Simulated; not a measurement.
# Cs2PdCl4: the cost of one run

Computed with an electronic-structure code (reference: DFT PBEsol, plane waves, PAW, scalar-relativistic, no spin polarisation, unless a step's input says otherwise).

**1. The structure to begin with**

The structure is tetragonal, space group P4/mmm (No. 123). Conventional cell: a = 7.530 Å, b = 7.530 Å, c = 4.501 Å, α = 90.00°, β = 90.00°, γ = 90.00°. Pd (site symmetry 4/mmm) has 4 Cl at 2.43 Å as nearest neighbours. Cl (site symmetry m2m) is surrounded by 1 Pd at 2.43 Å and 4 Cs at 3.49 Å. Around Cs (site symmetry mmm) lie 8 Cl at 3.49 Å.

As a file:

```cif
data_structure
_symmetry_space_group_name_H-M 'P4/mmm'
_symmetry_Int_Tables_number 123
_cell_length_a 7.5295
_cell_length_b 7.5295
_cell_length_c 4.5011
_cell_angle_alpha 90.000
_cell_angle_beta 90.000
_cell_angle_gamma 90.000
_cell_volume 255.18
loop_
_atom_site_label
_atom_site_type_symbol
_atom_site_symmetry_multiplicity
_atom_site_Wyckoff_symbol
_atom_site_fract_x
_atom_site_fract_y
_atom_site_fract_z
_atom_site_occupancy
Pd1 Pd 1 a 0.00000 0.00000 0.00000 1
Cl1 Cl 4 j 0.22780 0.22780 0.00000 1
Cs1 Cs 2 e 0.00000 0.50000 0.50000 1
```

**2. Reference**

input.yaml

```yaml
crystal:
  lattice:
    - [7.529527, 0.0, 0.0]
    - [0.0, 7.529527, 0.0]
    - [0.0, 0.0, 4.501108]
  atoms:
    - { symbol: Pd, position: [0.0, 0.0, 0.0] }
    - { symbol: Cl, position: [0.2278, 0.2278, 0.0] }
    - { symbol: Cl, position: [0.7722, 0.2278, 0.0] }
    - { symbol: Cl, position: [0.7722, 0.7722, 0.0] }
    - { symbol: Cl, position: [0.2278, 0.7722, 0.0] }
    - { symbol: Cs, position: [0.0, 0.5, 0.5] }
    - { symbol: Cs, position: [0.5, 0.0, 0.5] }
  symmetry: { tolerance: 0.0003 }
kpoints:
  mp_grid: { grid: [3, 3, 4], shift: [0, 0, 0] }
magnetization:
  spin_polarized: false
scf:
  occupations: { method: cold, width: 0.0252 }
hamiltonian:
  pseudopotentials: { kind: paw }
  xc: pbesol
basis:
  ecutwfc: 420
output:
  forces: true
  stress: true
  eigenvalues: true
  write_density: true
  write_potential: true
  elf: true
  volumetric_format: npy
```

On the command line:

```console
> dft run input.yaml --threads 1 --pin off --max-ram 2560MiB --backend cpu --events-out ev --progress --plain --runs-dir out
```

What time and memory should one allow on 1 thread of Arm Neoverse V2, shared host?

About 7.7 s, with a peak of 0.47 GiB.
